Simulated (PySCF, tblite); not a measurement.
# 2,3-dibromopropene (C₃H₄Br₂): isotopologues and vibrational averages

Aim: rotational constants, zero-point energies and shieldings of isotopologues of 2,3-dibromopropene (C₃H₄Br₂) (`C=C(Br)CBr`).

Programs: PySCF 2.14.0 with density-fitted response routines of our own, and tblite 0.8.0. All values are computed, except where a source is named. Atoms count from 0 throughout.

### Step 1. The starting structure

9 atoms, charge 0, multiplicity 1; geometry from: force field or distance geometry start.

Bonds of the start (Å): C0–C1 1.40, C0–H5 1.03, C0–H6 1.07, C1–Br2 1.86, C1–C3 1.46, C3–Br4 1.97, C3–H7 1.11, C3–H8 1.07.

### Step 2. GFN2-xTB relaxation, lowest of a short conformer search

What the job is given:

```
{"job": {"xc": "GFN2-xTB", "basis": "xTB", "kind": "relax"}, "charge": 0, "multiplicity": 1}
C      1.258700    -0.164200     0.519000
C      0.152100     0.570000     0.070500
Br     0.234800     2.421000     0.258400
C     -1.034500    -0.074200    -0.492900
Br    -0.711100    -2.014900    -0.412500
H      2.095000     0.271300     0.928900
H      1.167800    -1.228900     0.410100
H     -1.923600     0.105600     0.143800
H     -1.185000     0.138300    -1.526100
```

On the command line:

```console
$ OMP_NUM_THREADS=1 python ens_run.py task.json out
```

One launch serves the whole session.

The program printed:

```text
step      E/eV     max force
  0    -450.93459    4.873
  1    -451.14381    4.426
  2    -451.27869    1.305
  3    -451.33416    1.067
  4    -451.45454    0.680
  5    -451.48737    0.583
  6    -451.50767    0.555
  7    -451.52472    0.427
  8    -451.54316    0.370
  9    -451.55353    0.318
 10    -451.55823    0.169
 11    -451.56068    0.145
 12    -451.56263    0.139
 13    -451.56413    0.081
 14    -451.56469    0.044
 15    -451.56482    0.025
 16    -451.56487    0.018
 17    -451.56491    0.019
 18    -451.56494    0.021
 19    -451.56498    0.016
 20    -451.56501    0.011
 21    -451.56502    0.007
 22    -451.56503    0.007
 23    -451.56503    0.009
 24    -451.56504    0.009
 25    -451.56505    0.006
 26    -451.56505    0.004
 27    -451.56505    0.004
```

The energy fell by 0.630 eV, and the atoms moved 0.17 Å (root mean square).

### Step 3. Tight optimisation and Hessian

What the job is given:

```
{"job": {"xc": "PBE0", "basis": "pcSseg-1", "grid": 2, "temperatures": [100, 500], "kind": "geom"}, "charge": 0, "multiplicity": 1}
C      1.304287    -0.159470     0.540213
C      0.221241     0.455397     0.111938
Br     0.097045     2.375504     0.184872
C     -1.022487    -0.122385    -0.469417
Br    -1.018591    -2.067046    -0.545260
H      2.142436     0.382262     0.940349
H      1.389188    -1.232446     0.505824
H     -1.893217     0.163658     0.124871
H     -1.165655     0.228502    -1.494110
```

The program printed:

```text
step   0  E = -143232.8445307 eV  max force = 0.38572
step   1  E = -143232.8568331 eV  max force = 0.09272
step   2  E = -143232.8572401 eV  max force = 0.01749
step   3  E = -143232.8572974 eV  max force = 0.01459
step   4  E = -143232.8573073 eV  max force = 0.00257
step   5  E = -143232.8573075 eV  max force = 0.00030
step   6  E = -143232.8573075 eV  max force = 0.00030
step   7  E = -143232.8573075 eV  max force = 0.00030
harmonic wavenumbers (cm-1): 76.7 189.9 203.8 365.7 412.3 617.4 696.1 697.6 902.3 933.5 940.4 1114.4 1181.6 1275.0 1406.8 1450.9 1728.7 3103.7 3165.3 3176.1 3275.9
```

It took 15 min on 1 thread of Arm Neoverse V1, shared host; peak memory 0.77 GiB.

### Step 4. Displacements along the modes, parent

What the job is given:

```
{"job": {"xc": "PBE0", "basis": "pcSseg-1", "grid": 2, "temperatures": [100, 500], "kind": "vib", "mass_numbers": [12, 12, 79, 12, 79, 1, 1, 1, 1]}, "charge": 0, "multiplicity": 1}
C      1.312156    -0.154195     0.550411
C      0.226120     0.457113     0.109872
Br     0.102938     2.357769     0.160481
C     -1.020703    -0.125248    -0.466415
Br    -1.020746    -2.062650    -0.573725
H      2.154603     0.401731     0.948799
H      1.366508    -1.239577     0.514490
H     -1.887547     0.149471     0.139626
H     -1.179084     0.239561    -1.484258
```

The program printed:

```text
mode    cm-1    km/mol   phi_rrr   E(+)/cm-1  E(-)/cm-1
  1     76.67     3.31       0.8      16.53      16.30
  2    189.91     1.76       8.1      34.50      33.92
  3    203.80     0.37     -22.4      35.92      37.49
  4    365.67     0.34     -26.6      65.09      67.10
  5    412.35    14.23       1.1      75.04      74.98
  6    617.40    53.87     -41.5     109.88     112.82
  7    696.12     6.75      96.2     128.85     121.97
  8    697.58     0.10       0.7     128.91     128.46
  9    902.29     1.44       0.6     163.53     163.32
 10    933.53    41.68      -1.4     170.04     170.07
 11    940.35     2.01     145.1     174.88     164.41
 12   1114.38    53.60       2.5     200.80     200.67
 13   1181.58     3.46       1.4     213.61     213.26
 14   1274.96     4.12     -36.1     228.92     231.50
 15   1406.77    12.66     -77.4     250.74     256.30
 16   1450.88    10.19      94.4     264.75     257.92
 17   1728.72    29.01    -404.9     297.14     326.29
 18   3103.69     1.98    1342.0     609.54     513.08
 19   3165.29     0.46      -4.0     572.58     572.84
 20   3176.14     1.49    1335.0     622.36     526.37
 21   3275.91     0.71     480.1     609.92     575.47
```

Wall time 15 min (1 thread of Arm Neoverse V1, shared host); peak memory 0.82 GiB.

### Step 5. Displacements along the modes, 2H at atom 5

Changed since step 4:

```diff
@@ -1,2 +1,2 @@
-{"job": {"xc": "PBE0", "basis": "pcSseg-1", "grid": 2, "temperatures": [100, 500], "kind": "vib", "mass_numbers": [12, 12, 79, 12, 79, 1, 1, 1, 1]}, "charge": 0, "multiplicity": 1}
+{"job": {"xc": "PBE0", "basis": "pcSseg-1", "grid": 2, "temperatures": [100, 500], "kind": "vib", "mass_numbers": [12, 12, 79, 12, 79, 2, 1, 1, 1]}, "charge": 0, "multiplicity": 1}
 C      1.312156    -0.154195     0.550411
```

The program printed:

```text
mode    cm-1    km/mol   phi_rrr   E(+)/cm-1  E(-)/cm-1
  1     76.65     3.30       0.8      16.50      16.27
  2    188.21     1.82     -11.4      33.50      34.31
  3    202.45     0.24     -21.5      35.71      37.21
  4    337.74     0.39      25.6      62.07      60.14
  5    399.65    14.82      -1.2      72.71      72.83
  6    583.59     0.23      -0.6     107.16     106.88
  7    607.25    45.69     -63.1     107.28     111.80
  8    692.58    10.66     111.4     128.80     120.76
  9    834.42    10.55      73.6     153.05     147.74
 10    843.89    17.12      -0.2     153.43     153.75
 11    916.04    14.08       0.7     165.80     165.71
 12   1083.05    42.06     -53.5     193.13     196.94
 13   1180.01     2.29      -1.4     212.99     213.33
 14   1266.11    19.79     -31.3     227.15     229.44
 15   1278.39     1.89     -23.5     229.68     231.35
 16   1450.74     9.53     -95.0     257.87     264.75
 17   1705.41    24.79     384.8     321.33     293.64
 18   2390.33     1.74   -1168.5     391.09     475.03
 19   3103.71     1.99    1342.6     609.57     513.06
 20   3165.29     0.47      -4.0     572.58     572.84
 21   3218.12     1.46   -1941.2     515.06     654.40
```

Wall time 16 min (1 thread of Arm Neoverse V1, shared host); peak memory 0.82 GiB.

### Step 6. Vibrational averages by isotopologue

What the job is given:

```
{"job": {"xc": "PBE0", "basis": "pcSseg-1", "grid": 2, "temperatures": [100, 500], "kind": "iso"}, "charge": 0, "multiplicity": 1}
C      1.312156    -0.154195     0.550411
C      0.226120     0.457113     0.109872
Br     0.102938     2.357769     0.160481
C     -1.020703    -0.125248    -0.466415
Br    -1.020746    -2.062650    -0.573725
H      2.154603     0.401731     0.948799
H      1.366508    -1.239577     0.514490
H     -1.887547     0.149471     0.139626
H     -1.179084     0.239561    -1.484258
```

The program printed:

```text
parent
  Be/MHz 7734.995 593.103 552.775
  B0/MHz 7661.383 590.353 550.005
  ZPE/cm-1 13457.0
  <sigma>(0 K)/ppm 55.275 34.506 1927.604 136.169 2241.519 24.964 24.509 26.868 26.865
2H at atom 5
  Be/MHz 7055.989 592.272 548.287
  B0/MHz 6994.991 589.515 545.543
  ZPE/cm-1 12761.8
  <sigma>(0 K)/ppm 55.584 34.627 1929.632 136.220 2241.756 25.053 24.522 26.872 26.869
```

Rotational constants (MHz) at equilibrium and in the ground state:

```csv
isotopologue,Be,B0,zero-point change (cm⁻¹)
parent,"7735.0, 593.1, 552.8","7661.4, 590.4, 550.0",0.0
2H at atom 5,"7056.0, 592.3, 548.3","6995.0, 589.5, 545.5",-695.2
```

Shieldings of the first species (ppm): at equilibrium, the vibrational parts at 0 K, and the averages:

| atom | equilibrium | anharmonic | harmonic | 0 K | 100 K | 500 K |
| --- | --- | --- | --- | --- | --- | --- |
| C0 | 58.59 | -0.39 | -2.93 | 55.27 | 55.16 | 53.82 |
| C1 | 37.87 | -1.13 | -2.23 | 34.51 | 34.39 | 32.92 |
| Br2 | 1975.20 | -10.91 | -36.68 | 1927.60 | 1924.28 | 1883.85 |
| C3 | 139.51 | -0.93 | -2.41 | 136.17 | 136.12 | 135.39 |
| Br4 | 2294.14 | -8.63 | -43.99 | 2241.52 | 2237.93 | 2199.57 |
| H5 | 25.42 | -0.04 | -0.42 | 24.96 | 24.96 | 24.88 |
| H6 | 24.98 | -0.03 | -0.44 | 24.51 | 24.51 | 24.46 |
| H7 | 27.51 | -0.08 | -0.57 | 26.87 | 26.86 | 26.78 |
| H8 | 27.51 | -0.08 | -0.57 | 26.87 | 26.86 | 26.77 |

Isotope effects on the shieldings at 0 K (ppb; positive means more shielded):

```csv
atom,2H at atom 5
C0,309
C1,120
Br2,2029
C3,51
Br4,237
H5,89
H6,13
H7,4
H8,4
```

### Step 7. Results

| quantity | value |
| --- | --- |
| point group | Cs |
| B0 of the first species | 7661.4, 590.4, 550.0 MHz |
| zero-point energy | 13457 cm⁻¹ |
| zero-point change of σ(Br4) | -52.62 ppm |

What this shows: Zero-point motion changes the shielding of Br4 most, by -52.62 ppm. The largest secondary isotope effect is 2029 ppb on Br2, 3 bonds from the change (2H at atom 5). The job flags a low mode; perturbation theory is less sure for low modes. Internal rotors are held in one well. Spin-orbit coupling is left out, which matters at and beside the heavy atoms.
